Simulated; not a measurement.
**Zr4CN3: further runs on a relaxed guess**

The task, for Zr4CN3: see whether it has a gap, which orbitals make up the states near it and how charge is shared, tighten the relaxation, compute its phonons and repeat the electronic structure at other levels of theory.

Method: DFT PBE, scalar-relativistic, plane waves, PAW, unless a step names another level.

1 further run of the same task is left out (it didn't finish).

## Step 1: The starting structure

Symmetry: Pm-3m, No. 221, cubic system. Conventional cell: a = 4.623 Å, b = 4.623 Å, c = 4.623 Å, α = 90.00°, β = 90.00°, γ = 90.00°. Zr (site symmetry 4/mmm) has 2 C at 2.31 Å and 4 N at 2.31 Å as nearest neighbours. Zr (site symmetry m-3m) has 6 N at 2.31 Å as nearest neighbours. C (site symmetry m-3m) is surrounded by 6 Zr at 2.31 Å. Around N (site symmetry 4/mmm) lie 6 Zr at 2.31 Å.

As a file:

```cif
data_structure
_symmetry_space_group_name_H-M 'P 1'
_symmetry_Int_Tables_number 1
_cell_length_a 4.6228
_cell_length_b 4.6228
_cell_length_c 4.6228
_cell_angle_alpha 90.000
_cell_angle_beta 90.000
_cell_angle_gamma 90.000
_cell_volume 98.79
loop_
_atom_site_label
_atom_site_type_symbol
_atom_site_fract_x
_atom_site_fract_y
_atom_site_fract_z
_atom_site_occupancy
Zr1 Zr 0.50000 0.00000 0.00000 1
Zr2 Zr 0.00000 0.50000 0.00000 1
Zr3 Zr 0.00000 0.00000 0.50000 1
Zr4 Zr 0.50000 0.50000 0.50000 1
C1 C 0.00000 0.00000 0.00000 1
N1 N 0.00000 0.50000 0.50000 1
N2 N 0.50000 0.00000 0.50000 1
N3 N 0.50000 0.50000 0.00000 1
```

It is the end of an earlier relaxation with the same method, from a generated guess; it needn't be the stable form of this composition. At a tolerance of 0.05 Å it has space group Pm-3m (No. 221); it has 12.35 Å³/atom, an uncorrected energy of -1.55 eV/atom over the elements.

## Step 2: Bands, states and charges

input.yaml reads:

```yaml
crystal:
  lattice:
    - [4.6227890826, 0.0, 0.0]
    - [0.0, 4.6227890826, 0.0]
    - [0.0, 0.0, 4.6227890826]
  atoms:
    - { symbol: Zr, position: [0.5, 0.0, 0.0] }
    - { symbol: Zr, position: [0.0, 0.5, 0.0] }
    - { symbol: Zr, position: [0.0, 0.0, 0.5] }
    - { symbol: Zr, position: [0.5, 0.5, 0.5] }
    - { symbol: C, position: [0.0, 0.0, 0.0] }
    - { symbol: "N", position: [0.0, 0.5, 0.5] }
    - { symbol: "N", position: [0.5, 0.0, 0.5] }
    - { symbol: "N", position: [0.5, 0.5, 0.0] }
basis:
  ecutwfc: 420
kpoints:
  mp_grid: { grid: [8, 8, 8] }
  band_path:
    path:
      - [[0.0, 0.0, 0.0], [0.0, 0.5, 0.0], [0.5, 0.5, 0.0], [0.0, 0.0, 0.0], [0.5, 0.5, 0.5], [0.0, 0.5, 0.0]]
      - [[0.5, 0.5, 0.5], [0.5, 0.5, 0.0]]
    npoints: 14
hamiltonian:
  xc: pbe
scf:
  occupations: { method: gaussian, width: 0.1 }
  n_extra_bands: 20
output:
  forces: true
  stress: true
  eigenvalues: true
  populations: true
  dos: { projected: true, de: 0.02, nscf_kmesh: { grid: [10, 10, 10] } }
  bader: true
  write_density: true
  write_potential: true
  elf: true
  volumetric_format: npy
```

Run with:

```console
$ dft run input.yaml --threads 1 --pin off --max-ram 2048MiB --backend cpu --events-out ev --progress --plain --runs-dir out
```

What it wrote:

```text
Warning: RAYON_NUM_THREADS=1 ignored (pool sized by the plan → 1); use --threads N
scf.n_extra_bands = 20 over 34 filled bands (N_el = 67.0): the run solves 54 bands
Engine: dft, x86_64-unknown-linux-gnu
Pseudopotentials: kind: paw
Pseudopotential: Zr, paw, valence charge 12, recommended cutoff 420 eV (normal), Zr.paw
Pseudopotential: C, paw, valence charge 4, recommended cutoff 420 eV (normal), C.paw
Pseudopotential: N, paw, valence charge 5, recommended cutoff 420 eV (normal), N.paw
Functional definition: PBE
  parameter kappa = 0.804
  parameter beta = 0.06672455060314922
  exchange = pbe_x(kappa = kappa, mu = beta*pi^2/3)
  correlation = pbe_c(beta = beta)
Crystal: 8 atoms, lattice volume = 98.790 Å³
Basis set: ecut = 420 eV, 1935 PW (Γ), exchange–correlation on 64×64×64 points (8 copies of the dense FFT grid, shifted against one another)
Bands: 54, of which v1, the nominal top of the filled ones, is band 34 counted from 1 (33 counted from 0)
Symmetry: 48 space group operations
Space group: Pm-3m (ITA 221), of the structure as read, at distance tolerance 4.6e-5 Å
k-points: 35 of 512
Non-local potential: Zr, projectors of the file, l = 0: 3, l = 1: 2, l = 2: 2, l = 3: 2
Non-local potential: C, projectors of the file, l = 0: 2, l = 1: 2, l = 2: 1
Non-local potential: N, projectors of the file, l = 0: 2, l = 1: 2, l = 2: 1
PAW form: soft (Blöchl's): semilocal exchange-correlation on the pseudo side does not see the compensation charge
PAW one-centre angular grid: Zr, 590 points (default); XC on 64 Gauss nodes
PAW one-centre angular grid: C, 110 points (default); XC on 64 Gauss nodes
PAW one-centre angular grid: N, 110 points (default); XC on 64 Gauss nodes
Initial density: superposition of atomic densities (neutral atoms: chi_scale 0, normalization atom), corrected by the library's trained network
Initial wavefunctions: pseudopotential atomic-orbital guess
Functional: x = pbe(κ = 0.804, μ = 0.2195149727645171), c = pbe(β = 0.06672455060314922)
SCF iter   1: F=—  HF=-18150.703476 eV  |F-HF|=—  |Δ(HF+E_count)|=         —  Δρ=1.31e-3  dr2=1.30e-3  ethr=1.77e-3  ⟨swp⟩=5.2  Hψ=7007  notcnv=0  defer=68
preconditioner: auto → Kerker (q_TF=auto, 2.557 Å⁻¹)  [metal: Δε(μ)=0.128 eV  Ē_g=19.170 eV  σ=0.100 eV  W_gap=0.50  n_scr=26 (ndim 8)  ℏωp=28.7 eV  f_vac=0.000  D(μ)=2.59/eV (n_scr^D=18)]
SCF iter   2: F=—  HF=-18150.701186 eV  |F-HF|=—  |Δ(HF+E_count)|=   2.29e-3  Δρ=8.27e-4  dr2=6.29e-4  ethr=1.94e-6  ⟨swp⟩=2.0  Hψ=3054  notcnv=0  defer=107
SCF iter   3: F=—  HF=-18150.701151 eV  |F-HF|=—  |Δ(HF+E_count)|=   3.48e-5  Δρ=2.27e-4  dr2=3.57e-5  ethr=9.38e-7  ⟨swp⟩=2.0  Hψ=1977  notcnv=0  defer=107
SCF iter   4: F=—  HF=-18150.700540 eV  |F-HF|=—  |Δ(HF+E_count)|=   6.11e-4  Δρ=9.81e-5  dr2=8.83e-6  ethr=5.32e-8  ⟨swp⟩=2.9  Hψ=2838  notcnv=0  defer=107
SCF iter   5: F=—  HF=-18150.700538 eV  |F-HF|=—  |Δ(HF+E_count)|=   2.02e-6  Δρ=2.27e-5  dr2=4.64e-7  ethr=1.32e-8  ⟨swp⟩=2.0  Hψ=2570  notcnv=0  defer=107
SCF iter   6: F=-18150.700538 eV  HF=-18150.700538 eV  |F-HF|=1.01e-8  |Δ(HF+E_count)|=   9.60e-8  Δρ=5.25e-6  dr2=1.84e-8  ethr=1.49e-10  ⟨swp⟩=12.5  Hψ=11022  notcnv=0
SCF 1 converged in 6 iterations: F = -18150.700538 eV  dr2 = 1.84e-8
NSCF: frozen V_eff on 86 k-points
NSCF: frozen V_eff on 56 k-points
SCF converged after 6 iterations
Free energy (F): -18150.700538 eV
Harris-Foulkes:  -18150.700538 eV  (|F-HF|=1.01e-8)
Internal energy: -18150.687655 eV  (E = F + TS)
E sigma→0 (E₀):  -18150.694096 eV
Entropy (-TS):   -0.012884 eV (-1.610 meV/atom)
Fermi energy:    17.014641 eV
--- Per-component energies (eV) ---
  E_band       = -136.473905
  E_kinetic    = 1823.683470
  E_local      = -2484.385369  (includes V_loc(G=0)·N_el)
  E_nonlocal   = 473.409575
  E_hartree    = 747.807662
  E_xc         = -884.053847
  E_vxc        = -1064.736370  (∫ρ·V_xc dr)
  E_paw        = -12293.057461  (= ΣΔE_a)
  E_vpaw       = -380.056934  (= ΣTr[D̂ρ^β])
  E_aug_tail   = 0.000365  (compensation charges beyond the density's cutoff)
  E_ewald      = -5534.092050
  E_smearing   = -0.012884  (= −TS)
  E_closure    = 0.000000  (closes the sum)
  Σ components = -18150.700538   (vs F -18150.700538, Δ=0.00e0)
--- Forces (eV/Å), atoms counted from 1 ---
  atom   1  Zr    -0.00000000    -0.00000000     0.00000000
  atom   2  Zr     0.00000000    -0.00000000    -0.00000000
  atom   3  Zr     0.00000000     0.00000000     0.00000000
  atom   4  Zr     0.00000000    -0.00000000     0.00000000
  atom   5  C     -0.00000000     0.00000000    -0.00000000
  atom   6  N      0.00000000     0.00000000    -0.00000000
  atom   7  N     -0.00000000    -0.00000000    -0.00000000
  atom   8  N      0.00000000    -0.00000000     0.00000000
  max |Σ_I F_I| component: 8.09e-29 eV/Å
--- Stress (GPa, compression-positive) ---
        0.008250       0.000000       0.000000
        0.000000       0.008250       0.000000
        0.000000       0.000000       0.008250
  P = ⅓ Tr σ = 0.0083 GPa (0.083 kbar)
--- Band table (eV; the first three rows and the last of 35) ---
  k-point 0: bands = ["-32.5808", "-32.2443", "-32.1353", "-32.1353", "-10.9581", "-10.9581", "-10.9581", "-10.4345", "-10.4345", "-10.4345", "-10.3211", "-10.3211", "-10.3211", "-9.9958", "-9.9958", "-9.9958", "1.0629", "1.4964", "1.4964", "5.4552", "12.7337", "12.7337", "12.7337", "13.8248", "13.8248", "13.8248", "13.9907", "13.9907", "13.9907", "14.2621", "14.2621", "14.2621", "16.1157", "16.1157", "16.1157", "16.8228", "16.8228", "16.8228", "18.7148", "18.7148", "20.2704", "20.4188", "20.4188", "20.5111", "21.4955", "21.4955", "21.4955", "21.7188", "21.7188", "21.7188", "21.8655", "21.8655", "24.3782", "26.3287"]
  k-point 1: bands = ["-32.5791", "-32.2418", "-32.1395", "-32.1353", "-10.9418", "-10.9418", "-10.9384", "-10.4410", "-10.4387", "-10.4387", "-10.3296", "-10.3234", "-10.3234", "-10.0331", "-10.0075", "-10.0075", "1.1563", "1.5602", "1.5718", "5.5507", "12.4838", "12.6947", "12.6947", "13.3705", "13.3705", "13.6045", "13.7298", "13.9050", "14.1013", "14.1013", "14.6279", "14.6279", "15.4120", "15.9864", "15.9864", "16.6464", "17.2642", "17.2642", "18.7693", "19.3271", "20.3632", "20.6337", "20.7962", "20.8689", "21.2944", "21.2944", "21.4968", "21.6375", "21.6375", "21.7203", "21.8689", "21.9946", "24.3793", "26.2294"]
  k-point 2: bands = ["-32.5748", "-32.2348", "-32.1509", "-32.1351", "-10.8973", "-10.8973", "-10.8831", "-10.4653", "-10.4653", "-10.4573", "-10.3501", "-10.3145", "-10.3145", "-10.1297", "-10.0393", "-10.0393", "1.3953", "1.7158", "1.7612", "5.7989", "11.9257", "12.5922", "12.5922", "12.6939", "12.7970", "13.0029", "13.0029", "13.9584", "13.9584", "14.1420", "14.2450", "14.9704", "14.9704", "16.1935", "16.2999", "16.2999", "18.1005", "18.1005", "18.9277", "19.9035", "20.1460", "20.6426", "20.6426", "21.2468", "21.4176", "21.4176", "21.4762", "21.5002", "21.7240", "21.9276", "21.9957", "22.4073", "24.2663", "26.2206"]
  k-point 34: bands = ["-32.5631", "-32.1761", "-32.1761", "-32.1761", "-11.1958", "-11.1958", "-11.1958", "-10.8860", "-10.2765", "-10.2765", "-10.2765", "-10.0785", "-10.0785", "-10.0785", "-9.9794", "-9.9794", "3.0362", "3.0362", "3.0362", "7.9539", "9.5834", "9.8189", "9.8189", "9.8189", "11.5005", "11.5005", "11.6010", "11.6010", "11.6010", "12.5234", "12.5234", "12.5234", "19.9787", "19.9787", "19.9787", "20.1128", "20.2155", "20.2155", "20.2933", "20.2933", "20.2933", "20.7604", "20.7604", "20.7604", "21.7992", "21.7992", "21.7992", "22.6846", "24.4638", "24.4638", "24.6752", "24.6752", "24.6752", "25.9077"]
--- Löwdin populations: 8 sites ---
  site symbol       q [e]
     0     Zr     11.2239
     1     Zr     11.2239
     2     Zr     11.2239
     3     Zr     11.1744
     4      C      4.7812
     5      N      5.7131
     6      N      5.7131
     7      N      5.7131
  spilling = 0.003483 (of n_electrons = 67.000000)
--- Bader charges: 8 sites ---
  site symbol  charge [e]  shift [e]
     0     Zr      1.9019     0.0011
     1     Zr      1.9019     0.0011
     2     Zr      1.9019     0.0011
     3     Zr      1.9237     0.0011
     4      C     -2.0419     0.0012
     5      N     -1.8625     0.0011
     6      N     -1.8625     0.0011
     7      N     -1.8625     0.0011
  estimated error of the sums over rays = 5.5e-4 e
```

Run time: 68 s. Hardware: 1 thread of Intel Xeon Platinum 8488C (Sapphire Rapids), shared host; peak memory 0.59 GiB.

Per atom:

| atom | Löwdin electrons | Bader charge (e) | Bader volume (Å³) |
| --- | --- | --- | --- |
| Zr1 | 11.22 | +1.90 | 11.7 |
| Zr2 | 11.22 | +1.90 | 11.7 |
| Zr3 | 11.22 | +1.90 | 11.7 |
| Zr4 | 11.17 | +1.92 | 11.9 |
| C5 | 4.78 | -2.04 | 13.9 |
| N6 | 5.71 | -1.86 | 12.6 |
| N7 | 5.71 | -1.86 | 12.6 |
| N8 | 5.71 | -1.86 | 12.6 |

The Löwdin counts miss 0.23 of the 67 electrons, which the atomic orbitals do not span, so they are no charges.

bands.tsv at the labelled points (eV, zero at the Fermi level; the bands nearest the Fermi level):

```
point  band 31  band 32  band 33  band 34  band 35  band 36  band 37  band 38
    Γ    -2.75    -2.75    -0.90    -0.90    -0.90    -0.19    -0.19    -0.19
    X    -2.10    -2.10    -2.05    -1.91     1.19     1.19     1.56     1.56
    M    -4.24    -3.36     1.68     1.68     1.77     1.94     1.94     1.97
    Γ    -2.75    -2.75    -0.90    -0.90    -0.90    -0.19    -0.19    -0.19
    R    -4.49    -4.49     2.96     2.96     2.96     3.10     3.20     3.20
    X    -2.10    -2.10    -2.05    -1.91     1.19     1.19     1.56     1.56
    R    -4.49    -4.49     2.96     2.96     2.96     3.10     3.20     3.20
    M    -4.24    -3.36     1.68     1.68     1.77     1.94     1.94     1.97
```

States per cell in windows of 1 eV, from dos.tsv and pdos.tsv (zero at the Fermi level):

```
from  to  total  Zr 4d  C 2p  N 2p
  -8  -7   0.06   0.02  0.00  0.03
  -7  -6   2.25   0.73  0.08  1.12
  -6  -5   5.09   1.47  0.17  2.93
  -5  -4   9.14   2.75  0.47  5.45
  -4  -3   5.42   1.93  1.43  1.82
  -3  -2   2.02   0.87  0.70  0.38
  -2  -1   0.86   0.50  0.16  0.17
  -1   0   1.97   1.36  0.22  0.31
   0   1   2.78   2.10  0.18  0.38
   1   2   3.84   3.00  0.18  0.47
   2   3   5.01   4.14  0.15  0.48
   3   4   8.46   6.91  0.32  0.74
   4   5   7.01   5.28  0.27  0.52
   5   6   4.61   2.46  0.15  0.65
```

A further 40 or so states lie below the table's range.

Density in a lattice plane of the grid's cell (edges 4.62 and 4.62 Å, at 0.000 of the third edge), which holds Zr and C and N.

Ten even steps from '0' (0.17 e/Å³) to '9' (4.15 e/Å³):
```
333210013699899631001233
332100001478987410000123
111000000134543100000011
100000000011111000000000
000000000000000000000000
111000000000100000000011
543100000112221100000134
987410001235553210001478
899631001367876310013699
689731001378887310013798
899631001367876310013699
987410001235553210001478
543100000112221100000134
111000000000100000000011
000000000000000000000000
100000000011111000000000
111000000134543100000011
332100001478987410000123
333210013699899631001233
333210013798689731001233
```
Columns run along the first of these edges and rows up along the second, over one cell in 24 and 20 even steps from the bottom left corner. Atoms in the plane (fractional): Zr at (0.50, 0.00), Zr at (0.00, 0.50), C at (0.00, 0.00), N at (0.50, 0.50).

ELF in the same plane.

Ten even steps from '0' (0.00) to '9' (0.81):
```
237996237985358973269973
789996226999899962269998
999985213689998631258999
666654211234443211245666
222222211111111111222222
543211124556665542111234
988631136899999863113688
899962148999899984126999
358983159985358995138985
027983159972027995138972
358983159985358995138985
899962148999899984126999
988631136899999863113688
543211124556665542111234
222222211111111111222222
666654211234443211245666
999985213689998631258999
789996226999899962269998
237996237985358973269973
016996248972027984269961
```
Columns run along the first of these edges and rows up along the second, over one cell in 24 and 20 even steps from the bottom left corner. Atoms in the plane (fractional): Zr at (0.50, 0.00), Zr at (0.00, 0.50), C at (0.00, 0.00), N at (0.50, 0.50).

Both are smooth fields of the valence electrons: close to the nuclei they are not physical.

Outside the cores ELF peaks at 0.82 in the shell around N, 0.7 Å from N; 0.80 in the shell around C, 0.8 Å from C.

## Step 3: Changing settings: starting moments, xc_grid 2, occupations.method cold, occupations.width 0.025, spin_polarized true

input.yaml reads:

```yaml
crystal:
  lattice:
    - [4.6227890826, 0.0, 0.0]
    - [0.0, 4.6227890826, 0.0]
    - [0.0, 0.0, 4.6227890826]
  atoms:
    - { symbol: Zr, position: [0.5, 0.0, 0.0], spin: 2.0 }
    - { symbol: Zr, position: [0.0, 0.5, 0.0], spin: 4.0 }
    - { symbol: Zr, position: [0.0, 0.0, 0.5], spin: -4.0 }
    - { symbol: Zr, position: [0.5, 0.5, 0.5], spin: 1.0 }
    - { symbol: C, position: [0.0, 0.0, 0.0], spin: -4.0 }
    - { symbol: "N", position: [0.0, 0.5, 0.5], spin: 0.5 }
    - { symbol: "N", position: [0.5, 0.0, 0.5], spin: -2.0 }
    - { symbol: "N", position: [0.5, 0.5, 0.0], spin: 4.0 }
basis:
  ecutwfc: 420
  xc_grid: 2
kpoints:
  mp_grid: { grid: [8, 8, 8] }
hamiltonian:
  xc: pbe
scf:
  occupations: { method: cold, width: 0.025 }
output:
  forces: true
  eigenvalues: true
  stress: true
magnetization:
  spin_polarized: true
```

Run with:

```console
$ dft run input.yaml --threads 1 --pin off --max-ram 2048MiB --backend cpu --events-out ev --progress --plain --runs-dir out
```

What it wrote, cut to the lines that bear on the results:

```text
Warning: where an SCF of this run starts from atoms to list the orders of its open shells, Zr (site 1, from 0) starts with 2.00 μB on its 4d shell, in the place of the 4.00 μB that the deck gives it: its open shells can hold no more by Hund's first rule. To start from spheres of the given [...]
Warning: RAYON_NUM_THREADS=1 ignored (pool sized by the plan → 1); use --threads N
[...]
Pseudopotentials: kind: paw
Pseudopotential: Zr, paw, valence charge 12, recommended cutoff 420 eV (normal), Zr.paw
Pseudopotential: C, paw, valence charge 4, recommended cutoff 420 eV (normal), C.paw
Pseudopotential: N, paw, valence charge 5, recommended cutoff 420 eV (normal), N.paw
Functional definition: PBE
[...]
WARN: the starting moments were not kept: the SCF closed with an absolute magnetisation of 2.9e-5 μB, where they sum to 21.5 μB in size (8 sites). That is at most 0.1 of that sum. Measured as dr2_m measures the in/out step, that magnetisation stands 3.1e-11 eV from none, at or under the [...]
--- Forces (eV/Å), atoms counted from 1 ---
  atom   1  Zr     0.00000000     0.00000000     0.00000000
  atom   2  Zr    -0.00000000     0.00000000     0.00000000
  atom   3  Zr     0.00000000     0.00000000     0.00000000
  atom   4  Zr     0.00000000     0.00000000     0.00000000
  atom   5  C      0.00000000     0.00000000     0.00000000
  atom   6  N      0.00000000     0.00000000     0.00000000
  atom   7  N     -0.00000000     0.00000000     0.00000000
  atom   8  N      0.00000000     0.00000000     0.00000000
[...]
--- Stress (GPa, compression-positive) ---
        0.005516       0.000000       0.000000
        0.000000       0.005517       0.000000
        0.000000       0.000000       0.005519
  P = ⅓ Tr σ = 0.0055 GPa (0.055 kbar)
--- Band table (eV; the first three rows and the last of 250) ---
[...]
```

Wall time 92 s (1 thread of Intel Xeon Platinum 8488C (Sapphire Rapids), shared host); peak memory 1.2 GiB.

| run | ending | energy change | pressure (GPa) | gap (eV) | force (eV/Å) | cycles | time |
| --- | --- | --- | --- | --- | --- | --- | --- |
| step 2 | converged | 0 | 0.0 | 0.00 | 0.00 | 6 | 68 s |
| variant | converged | +0.4 meV/atom (σ→0) | 0.0 | 0.00 | 0.00 | 17 | 92 s |

With the changed spin polarisation and smearing the energy stays within 0.5 meV/atom: no moment survives, so both runs end on the same non-magnetic state.

(Continued in part 2 of 3.)
